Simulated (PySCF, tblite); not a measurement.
# C5H14BNO: geometry, infrared bands and NMR shifts

What infrared bands and NMR shifts should C5H14BNO (`CCCOCB(C)N`) show?

The runs use tblite 0.8.0 and PySCF 2.14.0, with density-fitted response routines of our own; the level of theory stands in each step. All values are computed, except where a source is named. Atoms count from 0, in the outputs and in this text.

## Step 1: Starting geometry

22 atoms, charge 0, multiplicity 1; geometry from: force field or distance geometry start.

Bonds of the start (Å): C0–C1 1.53, C1–C2 1.49, C2–O3 1.39, O3–C4 1.37, C4–B5 1.62, B5–C6 1.58, B5–N7 1.52, C0–H8 1.09, C0–H9 1.08, C0–H10 1.12, C1–H11 1.11, C1–H12 1.11, C2–H13 1.10, C2–H14 1.13, C4–H15 1.11, C4–H16 1.12, C6–H17 1.10, C6–H18 1.11, C6–H19 1.10, N7–H20 1.03, N7–H21 1.05.

## Step 2: Relaxing the molecule with GFN2-xTB

Job settings and geometry (Å):

```
{"job": {"kind": "relax", "xc": "GFN2-xTB", "basis": "xTB"}, "charge": 0, "multiplicity": 1}
C      3.477500    -0.228000     0.205600
C      1.999500    -0.439600     0.550000
C      1.343300     0.896200     0.427400
O     -0.015500     0.920400     0.711600
C     -0.662000     0.056400    -0.135500
B     -2.255800     0.044600     0.129400
C     -3.011400    -1.218600    -0.443600
N     -2.930400     1.401400    -0.008300
H      3.565300    -0.177100    -0.882000
H      4.116200    -0.986100     0.646200
H      3.713900     0.764800     0.678300
H      1.935800    -0.885300     1.566000
H      1.641000    -1.167200    -0.200600
H      1.923400     1.636200     1.006500
H      1.378600     1.146800    -0.677100
H     -0.331200    -1.003200    -0.063600
H     -0.558200     0.350900    -1.206300
H     -2.418400    -1.641700    -1.268300
H     -3.023200    -1.960900     0.386300
H     -4.021100    -0.977100    -0.798500
H     -3.653000     1.361100    -0.746400
H     -2.224600     2.125300    -0.278800
```

On the command line:

```bash
$ OMP_NUM_THREADS=1 python probes_run.py task.json out
```

This one command runs all jobs of the session in turn.

Standard output:

```text
step      E/eV     max force
  0    -708.07209    3.643
  1    -708.54149    2.111
  2    -708.77528    1.924
  3    -708.88542    1.156
  4    -709.06425    0.886
  5    -709.13982    0.797
  6    -709.23511    0.780
  7    -709.29761    0.600
  8    -709.34968    0.407
  9    -709.38535    0.461
 10    -709.41661    0.544
 11    -709.44316    0.574
 12    -709.46865    0.499
 13    -709.49607    0.415
 14    -709.52324    0.327
 15    -709.53466    0.224
 16    -709.54534    0.241
 17    -709.55441    0.282
 18    -709.56326    0.266
 19    -709.57033    0.233
 20    -709.57662    0.192
 21    -709.58246    0.205
 22    -709.58801    0.208
 23    -709.59295    0.153
 24    -709.59785    0.163
 25    -709.60327    0.192
 26    -709.60852    0.212
 27    -709.61260    0.140
 28    -709.61541    0.118
 29    -709.61780    0.108
 30    -709.62059    0.173
 31    -709.62379    0.185
 32    -709.62691    0.125
 33    -709.62985    0.123
 34    -709.63300    0.152
 35    -709.63675    0.192
 36    -709.64086    0.164
 37    -709.64437    0.101
 38    -709.64694    0.108
 39    -709.64912    0.117
 40    -709.65138    0.121
 41    -709.65343    0.099
 42    -709.65498    0.115
 43    -709.65633    0.111
 44    -709.65791    0.123
 45    -709.65997    0.105
 46    -709.66234    0.103
 47    -709.66433    0.111
 48    -709.66659    0.111
 49    -709.66901    0.113
 50    -709.67114    0.113
 51    -709.67277    0.090
 52    -709.67423    0.094
 53    -709.67570    0.097
 54    -709.67693    0.084
 55    -709.67783    0.079
 56    -709.67856    0.058
 57    -709.67924    0.058
 58    -709.67983    0.058
 59    -709.68033    0.058
 60    -709.68084    0.061
 61    -709.68162    0.067
 62    -709.68294    0.093
 63    -709.68497    0.131
 64    -709.68753    0.150
 65    -709.69024    0.136
 66    -709.69290    0.110
 67    -709.69541    0.099
 68    -709.69769    0.106
 69    -709.69964    0.099
 70    -709.70106    0.101
 71    -709.70202    0.097
 72    -709.70286    0.057
 73    -709.70372    0.093
 74    -709.70438    0.047
 75    -709.70483    0.043
 76    -709.70519    0.057
 77    -709.70562    0.069
 78    -709.70600    0.053
 79    -709.70628    0.038
 80    -709.70651    0.038
 81    -709.70678    0.043
 82    -709.70718    0.055
 83    -709.70769    0.051
 84    -709.70821    0.045
 85    -709.70862    0.041
 86    -709.70899    0.054
 87    -709.70934    0.046
 88    -709.70968    0.038
 89    -709.70996    0.042
 90    -709.71020    0.040
 91    -709.71042    0.038
 92    -709.71064    0.035
 93    -709.71081    0.028
 94    -709.71096    0.023
 95    -709.71109    0.025
 96    -709.71123    0.026
 97    -709.71142    0.029
 98    -709.71169    0.035
 99    -709.71199    0.043
100    -709.71229    0.034
101    -709.71258    0.035
102    -709.71287    0.033
103    -709.71314    0.032
104    -709.71337    0.034
105    -709.71355    0.034
106    -709.71370    0.029
107    -709.71387    0.035
108    -709.71405    0.027
109    -709.71416    0.024
110    -709.71424    0.021
111    -709.71431    0.019
112    -709.71442    0.030
113    -709.71458    0.027
114    -709.71476    0.036
115    -709.71494    0.037
116    -709.71511    0.035
117    -709.71530    0.040
118    -709.71548    0.029
119    -709.71564    0.030
120    -709.71575    0.032
121    -709.71588    0.039
122    -709.71604    0.038
123    -709.71622    0.031
124    -709.71639    0.026
125    -709.71653    0.027
126    -709.71669    0.033
127    -709.71690    0.037
128    -709.71717    0.037
129    -709.71747    0.036
130    -709.71770    0.037
131    -709.71785    0.039
132    -709.71796    0.024
133    -709.71806    0.020
134    -709.71815    0.021
135    -709.71820    0.025
136    -709.71825    0.020
137    -709.71831    0.013
138    -709.71835    0.014
139    -709.71838    0.016
140    -709.71842    0.015
141    -709.71846    0.014
142    -709.71852    0.014
143    -709.71858    0.018
144    -709.71865    0.022
145    -709.71872    0.023
146    -709.71882    0.021
147    -709.71894    0.022
148    -709.71906    0.022
149    -709.71917    0.032
150    -709.71926    0.025
151    -709.71937    0.027
152    -709.71946    0.024
153    -709.71958    0.022
154    -709.71976    0.024
155    -709.71991    0.025
156    -709.72012    0.030
157    -709.72035    0.038
158    -709.72057    0.032
159    -709.72068    0.022
160    -709.72071    0.020
161    -709.72073    0.011
162    -709.72074    0.006
```

Hardware: 1 thread of Arm Neoverse N1, shared host.

Relaxation path: (not every step is listed)

```tsv
step	energy from step 0 (eV)	largest force (eV/Å)
0	0.0000	3.6427
1	-0.4694	2.1115
2	-0.7032	1.9238
3	-0.8133	1.1561
4	-0.9922	0.8857
5	-1.0677	0.7968
6	-1.1630	0.7798
7	-1.2255	0.6004
8	-1.2776	0.4071
22	-1.5159	0.2085
36	-1.5688	0.1642
50	-1.5991	0.1128
64	-1.6154	0.1496
78	-1.6339	0.0531
92	-1.6386	0.0352
106	-1.6416	0.0291
120	-1.6437	0.0323
134	-1.6461	0.0215
148	-1.6470	0.0220
157	-1.6483	0.0381
158	-1.6485	0.0321
159	-1.6486	0.0223
160	-1.6486	0.0197
161	-1.6486	0.0110
162	-1.6486	0.0064
```

Distances of close pairs at the start and the end, largest changes first:

```tsv
bond	before (Å)	after (Å)	change (Å)
B5–N7	1.521	1.377	-0.145
O3–C4	1.372	1.425	+0.053
N7–H21	1.047	1.007	-0.040
C1–C2	1.493	1.533	+0.039
C0–H10	1.125	1.088	-0.037
C2–H14	1.133	1.102	-0.031
N7–H20	1.034	1.006	-0.028
C6–H18	1.114	1.089	-0.025
```

The end geometry stands in the next job.

## Step 3: Vibrational analysis with GFN2-xTB

Job settings and geometry (Å):

```
{"job": {"kind": "ir", "xc": "GFN2-xTB", "basis": "xTB"}, "charge": 0, "multiplicity": 1}
C      3.665150    -0.062467     0.489994
C      2.161789    -0.229670     0.665594
C      1.390710     0.844387    -0.109707
O      0.008305     0.863389     0.143801
C     -0.724921    -0.209886    -0.440879
B     -2.302841     0.002707    -0.255511
C     -3.328155    -1.098297    -0.760072
N     -2.723665     1.155355     0.368906
H      3.936787    -0.134516    -0.561313
H      4.199813    -0.835483     1.036916
H      3.988644     0.907937     0.860484
H      1.896534    -0.151532     1.722115
H      1.865060    -1.220661     0.316030
H      1.749064     1.833779     0.193574
H      1.577504     0.724013    -1.189564
H     -0.411088    -1.165206     0.005039
H     -0.468085    -0.276438    -1.510888
H     -3.016704    -1.559857    -1.693669
H     -3.405111    -1.900641    -0.028043
H     -4.330801    -0.702751    -0.903411
H     -3.682170     1.404643     0.544987
H     -2.056227     1.830577     0.703981
```

Standard output:

```text
mode    cm-1     km/mol
  1      33.4      1.46
  2      45.6      1.77
  3      58.6      0.07
  4      68.3      0.21
  5     104.6      2.94
  6     157.6      3.53
  7     224.9      0.24
  8     253.2      0.74
  9     280.2      4.74
 10     339.9      1.94
 11     358.0      1.61
 12     387.7      3.29
 13     525.8      5.23
 14     558.9     20.61
 15     648.1    185.29
 16     755.4      1.61
 17     787.8      5.94
 18     792.8      2.38
 19     841.6     14.94
 20     872.0     12.21
 21     895.7     69.04
 22     905.1      7.66
 23     917.8      7.40
 24     996.0     27.97
 25    1086.2     35.27
 26    1099.4    110.22
 27    1112.2      3.08
 28    1148.5     96.89
 29    1170.2     37.72
 30    1205.6     18.30
 31    1247.0      7.29
 32    1275.8      3.83
 33    1303.3      3.99
 34    1325.5      9.77
 35    1363.6     17.04
 36    1390.9     15.49
 37    1404.8    120.25
 38    1414.7      0.75
 39    1468.1      0.33
 40    1478.5      9.45
 41    1494.4      0.68
 42    1502.0      6.86
 43    1503.4      3.01
 44    1506.3      2.44
 45    1507.0      4.49
 46    1532.0    157.40
 47    2825.7     81.19
 48    2838.1     75.11
 49    2872.3     52.60
 50    2940.0     37.39
 51    2976.2     45.43
 52    2988.2     30.99
 53    3016.1     40.83
 54    3028.5     55.59
 55    3032.3     51.01
 56    3034.1     58.97
 57    3038.1     31.57
 58    3042.4     28.77
 59    3479.9      5.31
 60    3522.0      1.05
```

Hardware: 1 thread of Arm Neoverse N1, shared host.

Which atoms move in the most intense modes:

```tsv
cm⁻¹	km/mol	atoms
648	185.3	H21 66 %, N7 17 %, H20 13 %
896	69.0	B5 22 %, H18 19 %, H17 13 %, C6 11 %
1099	110.2	O3 33 %, C2 31 %
1148	96.9	B5 48 %
1405	120.2	B5 41 %, H21 12 %, H20 11 %
1532	157.4	H21 27 %, H20 26 %, N7 24 %, B5 15 %
2826	81.2	H16 71 %, H15 21 %
2838	75.1	H14 93 %
```

## Step 4: Nuclear shieldings: PBE0/pcSseg-1

Settings changed since step 3:

```diff
@@ -1,2 +1,2 @@
-{"job": {"kind": "ir", "xc": "GFN2-xTB", "basis": "xTB"}, "charge": 0, "multiplicity": 1}
+{"job": {"kind": "nmr", "xc": "PBE0", "basis": "pcSseg-1"}, "charge": 0, "multiplicity": 1}
 C      3.665150    -0.062467     0.489994
```

With the program's defaults for keys left out, this is: GIAO PBE0/pcSseg-1 NMR shielding, non-relativistic, gas phase.

Standard output:

```text
coarse grid: 17344 points
cycle   1  E = -353.2081174291  dE =  6.981e-01  |g| = 6.982e-01  |ddm| = 3.862e+00
cycle   2  E = -353.1497335208  dE =  5.838e-02  |g| = 9.057e-01  |ddm| = 1.458e+00
cycle   3  E = -353.3148366058  dE = -1.651e-01  |g| = 1.174e-01  |ddm| = 9.241e-01
cycle   4  E = -353.3172930916  dE = -2.456e-03  |g| = 3.568e-02  |ddm| = 1.043e-01
cycle   5  E = -353.3175690845  dE = -2.760e-04  |g| = 5.334e-03  |ddm| = 3.087e-02
cycle   6  E = -353.3175740947  dE = -5.010e-06  |g| = 2.353e-03  |ddm| = 5.308e-03
final grid: 164656 points
cycle   7  E = -353.3719425090  dE = -3.903e-05  |g| = 1.478e-02  |ddm| = 2.919e-02
cycle   8  E = -353.3719027380  dE =  3.977e-05  |g| = 2.093e-02  |ddm| = 2.310e-02
cycle   9  E = -353.3719860437  dE = -8.331e-05  |g| = 1.757e-03  |ddm| = 1.436e-02
cycle  10  E = -353.3719867041  dE = -6.604e-07  |g| = 1.593e-04  |ddm| = 1.723e-03
cycle  11  E = -353.3719867072  dE = -3.145e-09  |g| = 9.800e-05  |ddm| = 1.601e-04
cycle  12  E = -353.3719867091  dE = -1.848e-09  |g| = 2.635e-05  |ddm| = 7.102e-05
cycle  13  E = -353.3719867092  dE = -1.522e-10  |g| = 4.586e-06  |ddm| = 2.263e-05
converged SCF energy = -353.3719867092

GIAO shielding tensors (ppm)
atom      isotropic    diamagn.    paramagn.     s11        s22        s33       span
  0 C      175.357     244.728     -69.370    167.149    170.454    188.469     21.320
  1 C      162.683     251.023     -88.340    144.344    168.758    174.946     30.603
  2 C      107.155     245.127    -137.972     72.850     88.335    160.281     87.431
  3 O      305.232     401.253     -96.021    275.010    305.495    335.191     60.182
  4 C      118.822     253.361    -134.538     80.035    104.462    171.970     91.935
  5 B       58.212     192.620    -134.407     25.332     33.320    115.985     90.653
  6 C      185.375     251.049     -65.675    176.665    183.391    196.067     19.403
  7 N      160.044     317.940    -157.895     67.046    197.600    215.487    148.441
  8 H       31.069      28.444       2.625     26.570     29.275     37.362     10.793
  9 H       30.494      26.674       3.819     25.912     27.797     37.773     11.861
 10 H       30.969      27.878       3.091     26.518     29.030     37.358     10.840
 11 H       30.475      33.198      -2.723     25.731     30.416     35.279      9.548
 12 H       29.662      34.159      -4.497     24.067     30.937     33.982      9.915
 13 H       27.860      32.321      -4.461     22.446     28.798     32.336      9.891
 14 H       28.459      33.046      -4.587     23.907     29.584     31.886      7.978
 15 H       27.960      35.787      -7.828     22.684     27.977     33.218     10.534
 16 H       28.865      34.375      -5.510     25.341     27.575     33.679      8.338
 17 H       31.527      30.852       0.675     27.137     30.370     37.074      9.937
 18 H       31.468      29.974       1.494     27.745     28.831     37.828     10.083
 19 H       31.564      27.902       3.661     27.254     29.628     37.809     10.555
 20 H       27.747      29.509      -1.762     23.002     25.031     35.208     12.206
 21 H       26.911      34.353      -7.442     20.128     27.801     32.804     12.676
```

Wall time 84 s (1 thread of Arm Neoverse N1, shared host); peak memory 0.92 GiB.

Shifts follow as δ = σ(reference) − σ, with reference shieldings (ppm) from runs at the same level and on the same kind of geometry: ¹H TMS 31.72, ¹³C TMS 186.9, ¹⁵N NH3 267.7, ¹⁷O H2O 336.1, ¹¹B BF3·OEt2 100.1. The references are single molecules in the gas phase, so shifts against H2O, NH3, PH3, H3PO4 or CFCl3 are not on the usual liquid scales and can be off by tens of ppm. Atoms listed in one row are averaged.

```tsv
atoms	environment	σ (ppm)	δ (ppm)	δ scaled to CDCl3
C2	sp3 CH2 bonded to O	107.2	79.8	75.9
C4	sp3 CH2 bonded to B and O	118.8	68.1	64.6
C1	sp3 CH2	162.7	24.2	21.7
C0	methyl carbon	175.4	11.6	9.4
C6	methyl carbon bonded to B	185.4	1.6	-0.4
H20, H21	hydrogen on a nitrogen bonded to B	27.33	4.39	–
H13, H14	hydrogen on an sp3 CH2 bonded to O	28.16	3.56	3.46
H15, H16	hydrogen on an sp3 CH2 bonded to B and O	28.41	3.30	3.22
H11, H12	hydrogen on an sp3 CH2	30.07	1.65	1.66
H8, H9, H10	hydrogen on a methyl carbon	30.84	0.87	0.93
H17, H18, H19	hydrogen on a methyl carbon bonded to B	31.52	0.20	0.29
O3	ether oxygen	305.2	30.8	–
B5	boron bonded to 2 C, N	58.2	41.9	–
N7	nitrogen bonded to B, 2 H	160.0	107.7	–
```

The scaled column applies a straight-line fit of computed shieldings to shifts measured in CDCl3 (root-mean-square error 0.16 ppm for H, 1.9 ppm for C).

Charges from the same density, by scheme (e):

```tsv
atoms	Mulliken	IAO	Hirshfeld	ESP fit
C0	-0.28	-0.42	-0.12	-0.48
C1	-0.31	-0.27	-0.08	0.21
C2	0.08	-0.04	0.00	0.09
O3	-0.55	-0.40	-0.14	-0.41
C4	-0.13	-0.20	-0.07	-0.16
B5	0.40	0.28	0.17	0.68
C6	-0.52	-0.58	-0.20	-0.70
N7	-0.42	-0.53	-0.24	-1.02
```

Mayer bond orders: C0–C1 1.06, C1–C2 1.02, C2–O3 0.94, O3–C4 0.87, C4–B5 0.96, B5–C6 1.01, B5–N7 1.43.

Orbitals, density, ELF and potential are computed afterwards from the orbital file.

Frontier orbitals at PBE0/pcSseg-1, with the share of their density that lies nearest to each atom:

```tsv
orbital	energy (eV)	lies on
HOMO	-7.02	O3 60 %; H15 8 %; C1 7 %
LUMO	1.32	B5 47 %; N7 14 %; H16, H18 about 7 % each
```

ELF in a plane through or near 10 of the atoms.

Ten even steps from ' ' (0.00) to '@' (1.00):
```
                                                        
                                                        
                                                        
                                ..==                    
                  ..::          %%@@++..**%%::          
                  ==**    ::::  ##@@%%**@@@@##          
        ==@@%%..  --**....##%%..::%%::--@@@@**          
      ..@@@@@@++  ..==::==%%%%::  ++::--**++            
      ::@@@@@@##..::++--**%%%%::..==%%%%..              
        --%%##**##++%%++::****==%%--==::--::%%@@++      
        ::**::--@@::====  ..++==%%**::%%####@@@@%%      
      ..++%%**==**##@@**  **@@@@**--**##..==@@@@##      
      ..++%%**--..%%@@@@  ##@@@@**  --++--++**++::      
        ::++--    ##@@%%  ++@@@@--  ..==##**::..        
                  ::%%--    --::      ..::::            
                                                        
                                                        
                                                        
                                                        
                                                        
```
The map spans 14.1 Å across and 9.5 Å up, centred on the molecule. Atoms in the plane (x, y in Å): C0 (-3.7, -0.3), C1 (-2.2, -0.2), B5 (2.3, 0.2), C6 (3.5, -0.9), N7 (2.6, 1.5), H10 (-4.1, 0.7), H12 (-1.8, -1.2), H15 (0.5, -1.0), H20 (3.5, 1.9), H21 (1.8, 2.2).

log10 of the density (e/Å³) in the same plane.

Ten even steps from '0' (-4.0) to '9' (1.5):
```
0000000000000000000000000000
0000000000000000000000000000
0000000000000000122111000000
0000000001110002333332100000
0000011123332333565554310000
0001122234444444577766410000
0002344445555665578876420000
0013456545666876578865421000
0013577656667886567765432000
0023577777766777778765543100
0023579878765677777776654200
0024567777765677666797754200
0013466656765577656787653200
0013455445654555545676543100
0001233334433333334555432000
0000112122222222223344321000
0000000000000000001222100000
0000000000000000000011000000
0000000000000000000000000000
0000000000000000000000000000
```
The map spans 14.1 Å across and 9.5 Å up, centred on the molecule. Atoms in the plane (x, y in Å): C0 (-3.7, -0.3), C1 (-2.2, -0.2), B5 (2.3, 0.2), C6 (3.5, -0.9), N7 (2.6, 1.5), H10 (-4.1, 0.7), H12 (-1.8, -1.2), H15 (0.5, -1.0), H20 (3.5, 1.9), H21 (1.8, 2.2).

On the surface of density 0.002 e/bohr³ the electrostatic potential runs from -1.21 V near O3 to 1.33 V near H20.

## Step 5: Summary of results

| quantity | value |
| --- | --- |
| strongest single infrared mode (GFN2-xTB) | 648 cm⁻¹, 185 km/mol |
| zero-point energy (GFN2-xTB) | 120.1 kcal/mol |
| ¹³C shifts against TMS (PBE0/pcSseg-1) | 79.8, 68.1, 24.2, 11.6, 1.6 ppm |
| ¹H shifts against TMS (PBE0/pcSseg-1, means over atoms taken as alike) | 4.39, 3.56, 3.30, 1.65, 0.87, 0.20 ppm |
| ¹⁷O shifts against H2O (PBE0/pcSseg-1) | 30.8 ppm |
| ¹¹B shifts against BF3·OEt2 (PBE0/pcSseg-1) | 41.9 ppm |
| ¹⁵N shifts against NH3 (PBE0/pcSseg-1) | 107.7 ppm |
| surface potential, least and greatest | -1.21 V and 1.33 V |

What this shows: The optimisation took 162 steps and gained 1.649 eV; among the close pairs (by a distance rule), B5–N7 changed most, from 1.521 to 1.377 Å. No mode is imaginary among the 60: a minimum at this level. The strongest single mode, at 648 cm⁻¹, moves mainly H21. Unscaled tight-binding wavenumbers are off by several per cent, some by more. Its intensities can rank the bands wrongly. At PBE0/pcSseg-1: The largest span, 148 ppm, is at N7, where the paramagnetic term is -158 ppm.
